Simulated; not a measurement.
# Sn3SeS2: a closer look at a trial structure

Aim: for this structure of Sn3SeS2, see whether it has a gap, which orbitals make up the states near it and how charge is shared, tighten the relaxation and compute its phonons.

Program: an electronic-structure code. Level of theory: DFT PBE, scalar-relativistic, plane waves, PAW. These are calculated values, not measurements.

## 1. Starting point

Symmetry: Cmcm, No. 63, orthorhombic system. Conventional cell: a = 4.174 Å, b = 11.926 Å, c = 12.551 Å, α = 90.00°, β = 90.00°, γ = 90.00°. Sn (site symmetry m) has 3 S at 2.60 to 2.93 Å and 2 Se at 3.02 Å in its first shell of neighbours. Around Sn (site symmetry m2m) lie 1 Se at 2.74 Å and 4 S at 2.95 Å. Se (site symmetry m2m) has 5 Sn at 2.74 to 3.02 Å in its first shell of neighbours. S (site symmetry m) has 5 Sn at 2.60 to 2.95 Å in its first shell of neighbours.

Structure file:

```
Sn Se S
1.0
     2.08708   -5.96313    0.00000
     2.08708    5.96313    0.00000
     0.00000    0.00000   12.55076
Sn Se S
6 2 4
Direct
  0.37287 0.62713 0.57591
  0.37287 0.62713 0.92409
  0.36544 0.63456 0.25000
  0.63456 0.36544 0.75000
  0.62713 0.37287 0.07591
  0.62713 0.37287 0.42409
  0.13550 0.86450 0.25000
  0.86450 0.13550 0.75000
  0.15508 0.84492 0.58547
  0.15508 0.84492 0.91453
  0.84492 0.15508 0.08547
  0.84492 0.15508 0.41453
```

The cell was relaxed beforehand at this level, from a generated guess; it needn't be the stable form of this composition. At a tolerance of 0.02 Å it has space group Cmcm (No. 63); it has 26.03 Å³/atom, an uncorrected energy of -0.43 eV/atom over the elements.

## 2. Bands, states and charges

Contents of input.yaml:

```yaml
crystal:
  lattice:
    - [2.0870829, -5.9631288, 0.0]
    - [2.0870829, 5.9631288, 0.0]
    - [0.0, 0.0, 12.5507606]
  atoms:
    - { symbol: Sn, position: [0.372869, 0.627131, 0.575909] }
    - { symbol: Sn, position: [0.372869, 0.627131, 0.924091] }
    - { symbol: Sn, position: [0.365441, 0.634559, 0.25] }
    - { symbol: Sn, position: [0.634559, 0.365441, 0.75] }
    - { symbol: Sn, position: [0.627131, 0.372869, 0.075909] }
    - { symbol: Sn, position: [0.627131, 0.372869, 0.424091] }
    - { symbol: Se, position: [0.135496, 0.864504, 0.25] }
    - { symbol: Se, position: [0.864504, 0.135496, 0.75] }
    - { symbol: S, position: [0.155075, 0.844925, 0.585471] }
    - { symbol: S, position: [0.155075, 0.844925, 0.914529] }
    - { symbol: S, position: [0.844925, 0.155075, 0.085471] }
    - { symbol: S, position: [0.844925, 0.155075, 0.414529] }
basis:
  ecutwfc: 420
kpoints:
  mp_grid: { grid: [10, 10, 4] }
  band_path:
    path:
      - [[0.0, 0.0, 0.0], [-0.5, 0.5, 0.0], [-0.28062464, 0.71937536, 0.0]]
      - [[0.28062464, 0.28062464, 0.0], [0.0, 0.0, 0.0], [0.0, 0.0, 0.5], [0.28062464, 0.28062464, 0.5]]
      - [[-0.28062464, 0.71937536, 0.5], [-0.5, 0.5, 0.5], [-0.5, 0.5, 0.0]]
      - [[0.0, 0.0, 0.0], [0.0, 0.5, 0.0], [0.0, 0.5, 0.5], [0.0, 0.0, 0.5], [-0.5, 0.5, 0.5]]
    npoints: 10
hamiltonian:
  xc: pbe
scf:
  occupations: { method: gaussian, width: 0.01 }
  n_extra_bands: 30
output:
  forces: true
  stress: true
  eigenvalues: true
  populations: true
  dos: { projected: true, de: 0.02, nscf_kmesh: { grid: [12, 12, 5] } }
  bader: false
  write_density: true
  write_potential: true
  elf: true
  volumetric_format: npy
```

Command:

```bash
$ dft run input.yaml --threads 4 --pin off --max-ram 8192MiB --backend cpu --events-out ev --progress --plain --runs-dir out
```

Standard output:

```text
Warning: RAYON_NUM_THREADS=4 ignored (pool sized by the plan → 4); use --threads N
scf.n_extra_bands = 30 over 70 filled bands (N_el = 140.0): the run solves 100 bands
Engine: dft, x86_64-unknown-linux-gnu
Pseudopotentials: kind: paw
Pseudopotential: Sn, paw, valence charge 14, recommended cutoff 420 eV (normal), Sn.paw
Pseudopotential: Se, paw, valence charge 16, recommended cutoff 420 eV (normal), Se.paw
Pseudopotential: S, paw, valence charge 6, recommended cutoff 420 eV (normal), S.paw
Functional definition: PBE
  parameter kappa = 0.804
  parameter beta = 0.06672455060314922
  exchange = pbe_x(kappa = kappa, mu = beta*pi^2/3)
  correlation = pbe_c(beta = beta)
Crystal: 12 atoms, lattice volume = 312.402 Å³
Basis set: ecut = 420 eV, 6081 PW (Γ), exchange–correlation on 90×90×180 points (8 copies of the dense FFT grid, shifted against one another)
Bands: 100, of which v1, the nominal top of the filled ones, is band 70 counted from 1 (69 counted from 0)
Symmetry: 8 space group operations
Space group: Cmcm (ITA 63), of the structure as read, at distance tolerance 6.8e-5 Å
k-points: 93 of 400
Non-local potential: Sn, projectors of the file, l = 0: 2, l = 1: 2, l = 2: 2, l = 3: 2
Non-local potential: Se, projectors of the file, l = 0: 2, l = 1: 2, l = 2: 3, l = 3: 1
Non-local potential: S, projectors of the file, l = 0: 2, l = 1: 2, l = 2: 2
PAW form: soft (Blöchl's): semilocal exchange-correlation on the pseudo side does not see the compensation charge
PAW one-centre angular grid: Sn, 590 points (default); XC on 64 Gauss nodes
PAW one-centre angular grid: Se, 590 points (default); XC on 64 Gauss nodes
PAW one-centre angular grid: S, 110 points (default); XC on 64 Gauss nodes
Initial density: superposition of atomic densities (neutral atoms: chi_scale 0, normalization atom), corrected by the library's trained network
Initial wavefunctions: pseudopotential atomic-orbital guess
Functional: x = pbe(κ = 0.804, μ = 0.2195149727645171), c = pbe(β = 0.06672455060314922)
SCF iter   1: F=—  HF=-50696.859620 eV  |F-HF|=—  |Δ(HF+E_count)|=         —  Δρ=1.11e-3  dr2=2.89e-3  ethr=1.77e-3  ⟨swp⟩=6.0  Hψ=38034  notcnv=0  defer=1042
preconditioner: auto → Resta (q_TF=auto, 2.387 Å⁻¹)  ε∞=2.6  [insulator: Δε(μ)=0.237 eV  Ē_g=18.465 eV  σ=0.010 eV  W_gap=1.00  n_scr=76 (ndim 8)  ℏωp=23.0 eV  f_vac=0.000  D(μ)=0.00/eV (n_scr^D=0)  ε∞_Penn≈2.6]
SCF iter   2: F=—  HF=-50696.856107 eV  |F-HF|=—  |Δ(HF+E_count)|=   3.51e-3  Δρ=6.42e-4  dr2=9.82e-4  ethr=2.06e-6  ⟨swp⟩=2.5  Hψ=17961  notcnv=0  defer=2227
SCF iter   3: F=—  HF=-50696.856638 eV  |F-HF|=—  |Δ(HF+E_count)|=   5.31e-4  Δρ=2.69e-4  dr2=1.65e-4  ethr=7.01e-7  ⟨swp⟩=2.0  Hψ=13216  notcnv=0  defer=2227
SCF iter   4: F=—  HF=-50696.856841 eV  |F-HF|=—  |Δ(HF+E_count)|=   2.02e-4  Δρ=5.47e-5  dr2=1.18e-5  ethr=1.18e-7  ⟨swp⟩=2.0  Hψ=9902  notcnv=0  defer=2227
SCF iter   5: F=—  HF=-50696.856874 eV  |F-HF|=—  |Δ(HF+E_count)|=   3.27e-5  Δρ=2.26e-5  dr2=1.24e-6  ethr=8.45e-9  ⟨swp⟩=2.0  Hψ=13583  notcnv=0  defer=2227
SCF iter   6: F=—  HF=-50696.856873 eV  |F-HF|=—  |Δ(HF+E_count)|=   4.72e-7  Δρ=7.07e-6  dr2=1.45e-7  ethr=8.86e-10  ⟨swp⟩=2.0  Hψ=13583  notcnv=0  defer=2227
SCF iter   7: F=-50696.856873 eV  HF=-50696.856873 eV  |F-HF|=2.12e-9  |Δ(HF+E_count)|=   4.76e-8  Δρ=1.36e-6  dr2=6.97e-9  ethr=7.14e-11  ⟨swp⟩=18.6  Hψ=76092  notcnv=0
SCF 1 converged in 7 iterations: F = -50696.856873 eV  dr2 = 6.97e-9
NSCF: frozen V_eff on 114 k-points
NSCF: frozen V_eff on 129 k-points
SCF converged after 7 iterations
Free energy (F): -50696.856873 eV
Harris-Foulkes:  -50696.856873 eV  (|F-HF|=2.12e-9)
Internal energy: -50696.856873 eV  (E = F + TS)
E sigma→0 (E₀):  -50696.856873 eV
Fermi energy:    8.373527 eV
--- Per-component energies (eV) ---
  E_band       = -1416.258407
  E_kinetic    = 1770.270345
  E_local      = -11724.216037  (includes V_loc(G=0)·N_el)
  E_nonlocal   = -1274.213936
  E_hartree    = 6308.874836
  E_xc         = -2894.543062
  E_vxc        = -1122.902853  (∫ρ·V_xc dr)
  E_paw        = -31022.948743  (= ΣΔE_a)
  E_vpaw       = -1682.946877  (= ΣTr[D̂ρ^β])
  E_aug_tail   = -0.001216  (compensation charges beyond the density's cutoff)
  E_ewald      = -11860.079060
  E_smearing   = -0.000000  (= −TS)
  E_closure    = -0.000000  (closes the sum)
  Σ components = -50696.856873   (vs F -50696.856873, Δ=0.00e0)
--- Forces (eV/Å), atoms counted from 1 ---
  atom   1  Sn    -0.00000000     0.00022710     0.00320812
  atom   2  Sn    -0.00000000     0.00022710    -0.00320812
  atom   3  Sn     0.00000000    -0.00396279     0.00000000
  atom   4  Sn     0.00000000     0.00396279    -0.00000000
  atom   5  Sn     0.00000000    -0.00022710     0.00320812
  atom   6  Sn     0.00000000    -0.00022710    -0.00320812
  atom   7  Se     0.00000000     0.00102604     0.00000000
  atom   8  Se     0.00000000    -0.00102604     0.00000000
  atom   9  S      0.00000000    -0.00324261    -0.00171990
  atom  10  S      0.00000000    -0.00324261     0.00171990
  atom  11  S     -0.00000000     0.00324261    -0.00171990
  atom  12  S      0.00000000     0.00324261     0.00171990
  max |Σ_I F_I| component: 8.67e-19 eV/Å
--- Stress (GPa, compression-positive) ---
       -0.004287      -0.000000       0.000000
       -0.000000      -0.016772       0.000000
        0.000000       0.000000      -0.018671
  P = ⅓ Tr σ = -0.0132 GPa (-0.132 kbar)
--- Band table (eV; the first three rows and the last of 93) ---
  k-point 0: bands = ["-39.1922", "-39.1922", "-39.1900", "-39.1900", "-39.1878", "-39.1878", "-39.1829", "-39.1829", "-39.1825", "-39.1825", "-13.3529", "-13.3521", "-13.3438", "-13.3436", "-13.3165", "-13.3092", "-13.3089", "-13.3070", "-13.3035", "-13.3033", "-13.3029", "-13.2993", "-13.2989", "-13.2972", "-13.2956", "-13.2933", "-13.2908", "-13.2892", "-13.2655", "-13.2655", "-13.2652", "-13.2621", "-13.2515", "-13.2468", "-13.2432", "-13.2432", "-13.2427", "-13.2427", "-13.2306", "-13.2265", "-5.5520", "-5.0329", "-5.0039", "-4.2028", "-4.0930", "-4.0081", "0.8986", "0.9196", "1.5447", "1.6178", "2.0147", "2.8670", "3.2414", "3.7728", "3.9458", "4.5561", "4.8049", "5.1399", "5.3702", "5.4543", "5.5694", "6.0132", "6.0979", "6.1276", "6.4532", "6.9195", "7.2688", "7.3643", "7.3934", "7.4122", "9.8977", "9.8987", "10.0934", "10.1335", "10.1489", "10.1916", "10.8751", "11.0604", "11.7345", "12.1363", "12.1519", "12.6653", "12.7236", "12.7343", "12.9585", "12.9638", "13.0128", "13.1681", "13.6436", "14.1704", "14.7719", "14.8184", "14.8231", "16.1319", "16.2715", "16.4495", "16.6237", "16.7327", "16.7810", "17.0064"]
  k-point 1: bands = ["-39.1922", "-39.1922", "-39.1900", "-39.1900", "-39.1878", "-39.1878", "-39.1829", "-39.1829", "-39.1825", "-39.1825", "-13.3528", "-13.3522", "-13.3438", "-13.3436", "-13.3157", "-13.3109", "-13.3079", "-13.3071", "-13.3038", "-13.3032", "-13.3029", "-13.3013", "-13.2973", "-13.2967", "-13.2955", "-13.2940", "-13.2903", "-13.2893", "-13.2656", "-13.2655", "-13.2647", "-13.2626", "-13.2508", "-13.2475", "-13.2432", "-13.2432", "-13.2427", "-13.2427", "-13.2299", "-13.2270", "-5.5156", "-5.2388", "-4.7696", "-4.3140", "-4.0481", "-4.0087", "0.8231", "1.1640", "1.1896", "1.8626", "2.0420", "2.7918", "3.2216", "3.5330", "4.2324", "4.7100", "4.8526", "4.9715", "5.1985", "5.3394", "5.7037", "6.0186", "6.1142", "6.2413", "6.4336", "6.9121", "7.0035", "7.3407", "7.5258", "7.7263", "9.2656", "9.5276", "9.8528", "10.3219", "10.6879", "10.7186", "10.8032", "11.7298", "11.7547", "11.9105", "12.2153", "12.4531", "12.5838", "12.6751", "12.7547", "12.8188", "13.0110", "13.2839", "13.3199", "13.8107", "14.4705", "14.9300", "15.6315", "15.7850", "16.1621", "16.7433", "16.9309", "16.9356", "16.9366", "17.0403"]
  k-point 2: bands = ["-39.1922", "-39.1922", "-39.1900", "-39.1900", "-39.1878", "-39.1878", "-39.1829", "-39.1829", "-39.1825", "-39.1825", "-13.3525", "-13.3525", "-13.3437", "-13.3437", "-13.3135", "-13.3135", "-13.3074", "-13.3074", "-13.3031", "-13.3031", "-13.3029", "-13.3029", "-13.2965", "-13.2965", "-13.2950", "-13.2950", "-13.2897", "-13.2897", "-13.2656", "-13.2656", "-13.2637", "-13.2637", "-13.2491", "-13.2491", "-13.2432", "-13.2432", "-13.2427", "-13.2427", "-13.2284", "-13.2284", "-5.4087", "-5.4087", "-4.5229", "-4.5229", "-4.0168", "-4.0168", "0.9236", "0.9236", "1.5220", "1.5220", "2.4864", "2.4864", "3.3100", "3.3100", "4.6155", "4.6155", "4.9908", "4.9908", "5.0392", "5.0392", "5.8641", "5.8641", "6.3115", "6.3115", "6.5311", "6.5311", "7.1893", "7.1893", "7.7965", "7.7965", "9.1169", "9.1169", "9.9217", "9.9217", "11.3357", "11.3357", "11.4114", "11.4114", "11.6099", "11.6099", "12.4183", "12.4183", "12.5890", "12.5890", "12.6782", "12.6782", "12.9066", "12.9066", "13.3207", "13.3207", "14.9669", "14.9669", "15.3821", "15.3821", "16.8981", "16.8981", "17.1078", "17.1078", "17.1455", "17.1455"]
  k-point 92: bands = ["-39.1922", "-39.1922", "-39.1900", "-39.1900", "-39.1878", "-39.1878", "-39.1829", "-39.1829", "-39.1825", "-39.1825", "-13.3526", "-13.3526", "-13.3434", "-13.3434", "-13.3130", "-13.3130", "-13.3076", "-13.3076", "-13.3018", "-13.3018", "-13.2992", "-13.2992", "-13.2970", "-13.2970", "-13.2958", "-13.2958", "-13.2916", "-13.2916", "-13.2754", "-13.2754", "-13.2573", "-13.2573", "-13.2516", "-13.2516", "-13.2420", "-13.2420", "-13.2352", "-13.2352", "-13.2306", "-13.2306", "-5.2224", "-5.2224", "-4.5021", "-4.5021", "-4.2526", "-4.2526", "0.4444", "0.4444", "0.8084", "0.8084", "2.4393", "2.4393", "4.7412", "4.7412", "5.0395", "5.0395", "5.4868", "5.4868", "5.9774", "5.9774", "6.1291", "6.1291", "6.4288", "6.4288", "6.8362", "6.8362", "7.1755", "7.1755", "7.4040", "7.4040", "8.7573", "8.7573", "9.6569", "9.6569", "10.2966", "10.2966", "10.3385", "10.3385", "10.8731", "10.8731", "11.6491", "11.6491", "12.2016", "12.2016", "12.7885", "12.7885", "13.2105", "13.2105", "13.7542", "13.7542", "14.8340", "14.8340", "14.8702", "14.8702", "15.7355", "15.7355", "16.0836", "16.0836", "16.3043", "16.3043"]
--- Löwdin populations: 12 sites ---
  site symbol       q [e]
     0     Sn     13.5630
     1     Sn     13.5630
     2     Sn     13.5509
     3     Sn     13.5509
     4     Sn     13.5630
     5     Sn     13.5630
     6     Se     16.3238
     7     Se     16.3238
     8      S      6.3972
     9      S      6.3972
    10      S      6.3972
    11      S      6.3972
  spilling = 0.002926 (of n_electrons = 140.000000)
```

Run time: 79 s. Hardware: 4 threads of Intel Xeon 6975P-C (Granite Rapids), shared host; peak memory 3.1 GiB.

Site by site:

```tsv
atom	Löwdin electrons
Sn1	13.56
Sn2	13.56
Sn3	13.55
Sn4	13.55
Sn5	13.56
Sn6	13.56
Se7	16.32
Se8	16.32
S9	6.40
S10	6.40
S11	6.40
S12	6.40
```

The Löwdin counts miss 0.41 of the 140 electrons, which the atomic orbitals do not span, so they are no charges.

bands.tsv at the labelled points (eV, zero at the valence-band top; the bands nearest the gap):

```
point  band 67  band 68  band 69  band 70  band 71  band 72  band 73  band 74
    Γ    -0.99    -0.89    -0.86    -0.84     1.64     1.64     1.84     1.88
    Y    -1.00    -0.84    -0.38     0.00     0.23     0.41     0.62     1.20
   C0    -1.92    -1.82    -1.33    -0.23     0.91     1.21     1.39     1.46
   Σ0    -1.92    -1.82    -1.33    -0.23     0.91     1.21     1.39     1.46
    Γ    -0.99    -0.89    -0.86    -0.84     1.64     1.64     1.84     1.88
    Z    -1.07    -1.07    -0.46    -0.46     0.86     0.86     1.67     1.67
   A0    -1.51    -1.51    -1.02    -1.02     0.77     0.77     2.08     2.08
   E0    -1.51    -1.51    -1.02    -1.02     0.77     0.77     2.08     2.08
    T    -1.08    -1.08    -0.85    -0.85     0.50     0.50     1.40     1.40
    Y    -1.00    -0.84    -0.38     0.00     0.23     0.41     0.62     1.20
    Γ    -0.99    -0.89    -0.86    -0.84     1.64     1.64     1.84     1.88
    S    -2.02    -1.79    -0.91    -0.40     1.13     1.19     1.38     2.02
    R    -1.63    -1.63    -1.24    -1.24     1.69     1.69     1.87     1.87
    Z    -1.07    -1.07    -0.46    -0.46     0.86     0.86     1.67     1.67
    T    -1.08    -1.08    -0.85    -0.85     0.50     0.50     1.40     1.40
```

Highest filled and lowest empty level along the path:

```
distance (1/Å)  highest filled (eV)  lowest empty (eV)
          0.00                -0.84               1.64
          0.21                -0.42               1.11
          0.42                -0.07               0.52
          0.66                -0.36               0.27
          0.92                -0.71               0.56
          1.19                -0.23               0.91
          1.44                -0.47               0.57
          1.78                -0.69               1.21
          2.06                -0.81               1.49
          2.16                -0.53               1.01
          2.26                -0.44               0.83
          2.54                -0.86               1.82
          2.87                -0.89               1.24
          3.13                -1.02               0.77
          3.39                -1.04               0.90
          3.66                -0.69               0.56
          3.84                -0.78               0.41
          3.94                -0.29               0.28
          4.04                 0.00               0.23
          4.28                -0.65               1.21
          4.60                -0.56               0.99
          4.86                -0.41               1.09
          4.96                -0.76               1.10
          5.06                -1.15               1.61
          5.32                -0.77               1.32
          5.64                -0.87               1.71
          5.94                -0.47               0.88
          6.15                -0.68               1.21
          6.36                -0.84               0.61
```

Counts of states by energy window (eV from the valence-band top), total and by projection:

| from | to | total | Sn 5s | Sn 5p | Se 4p | S 3p |
| --- | --- | --- | --- | --- | --- | --- |
| -8 | -7 | 5.85 | 3.73 | 0.22 | 0.50 | 1.19 |
| -7 | -6 | 5.16 | 3.09 | 0.19 | 0.44 | 0.96 |
| -6 | -5 | 1.49 | 0.46 | 0.29 | 0.18 | 0.38 |
| -5 | -4 | 4.43 | 0.17 | 1.61 | 0.73 | 1.85 |
| -4 | -3 | 8.47 | 0.25 | 2.50 | 1.53 | 4.03 |
| -3 | -2 | 10.97 | 0.57 | 2.01 | 2.61 | 5.56 |
| -2 | -1 | 7.34 | 1.10 | 1.29 | 1.93 | 2.83 |
| -1 | 0 | 4.14 | 0.90 | 0.58 | 1.01 | 1.52 |
| 0 | 1 | 1.11 | 0.09 | 0.75 | 0.04 | 0.09 |
| 1 | 2 | 6.63 | 0.25 | 4.75 | 0.29 | 0.61 |
| 2 | 3 | 7.94 | 0.23 | 5.37 | 0.54 | 1.08 |
| 3 | 4 | 8.33 | 0.19 | 5.00 | 0.67 | 1.21 |
| 4 | 5 | 9.00 | 0.10 | 5.12 | 0.76 | 1.27 |
| 5 | 6 | 5.98 | 0.02 | 2.36 | 0.39 | 0.71 |

A further 92 or so states lie below the table's range.

The maps below are laid out on this run's own conventional cell (a, b, c = 4.174, 11.926, 12.551 Å).

Density in a lattice plane of the grid's cell (edges 11.93 and 12.55 Å, at 0.000 of the third edge), which holds Sn and Se and S.

Ten even steps from ' ' (0.02 e/Å³) to '@' (39.79 e/Å³):
```
                          ..::              
                          ..::              
                                            
                                            
    ..@@..    ..==..                        
                                            
                                            
                          ..::              
                          ..::              
                                            
                ::..                        
                ::..                        
                                            
                                            
                          ..==..    ..@@..  
                                            
                                            
                ::..                        
                ::..                        
                                            
```
Columns run along the first of these edges and rows up along the second, over one cell in 22 and 20 even steps from the bottom left corner. Atoms in the plane (fractional): Sn at (0.63, 0.58), Sn at (0.63, 0.92), Sn at (0.63, 0.25), Sn at (0.37, 0.75), Sn at (0.37, 0.08), Sn at (0.37, 0.42), Se at (0.86, 0.25), Se at (0.14, 0.75), S at (0.84, 0.59), S at (0.84, 0.91), S at (0.16, 0.09), S at (0.16, 0.41).

ELF in the same plane.

Ten even steps from ' ' (0.00) to '@' (0.86):
```
      ....      ......++++..  ::==@@####@@**
      ..              ++++..  ::==@@==::@@##
  ::**##**--..::----::..====--::--##@@@@@@--
..%%@@%%%%##----::==++::........  ::====::  
--@@##..##%%--..  ..++==                    
..%%@@%%%%##----::==++::........  ::====::  
  ::**##**--..::----::..====--::--##@@@@@@--
      ..              ++++..  ::==@@==::@@##
      ....      ......++++..  ::==@@####@@**
  ..##@@%%++::::--====::====--::::++%%@@##..
  **@@####@@==::  ..++++......      ....    
  ##@@::==@@==::  ..++++              ..    
  --@@@@@@##--::--====..::----::..--**##**::
..  ::====::  ........::++==::----##%%%%@@%%
--                    ==++..  ..--%%##..##@@
..  ::====::  ........::++==::----##%%%%@@%%
  --@@@@@@##--::--====..::----::..--**##**::
  ##@@::==@@==::  ..++++              ..    
  **@@####@@==::  ..++++......      ....    
  ..##@@%%++::::--====::====--::::++%%@@##..
```
Columns run along the first of these edges and rows up along the second, over one cell in 22 and 20 even steps from the bottom left corner. Atoms in the plane (fractional): Sn at (0.63, 0.58), Sn at (0.63, 0.92), Sn at (0.63, 0.25), Sn at (0.37, 0.75), Sn at (0.37, 0.08), Sn at (0.37, 0.42), Se at (0.86, 0.25), Se at (0.14, 0.75), S at (0.84, 0.59), S at (0.84, 0.91), S at (0.16, 0.09), S at (0.16, 0.41).

Both are smooth fields of the valence electrons: close to the nuclei they are not physical.

Maxima of ELF outside the ion cores: 0.88 in the shell around S, 0.8 Å from S; 0.82 in the shell around Se, 0.8 Å from Se; 0.58 beside Sn, off the lines to its neighbours, 1.3 Å from Sn.

(Part 1 of 3 ends here.)
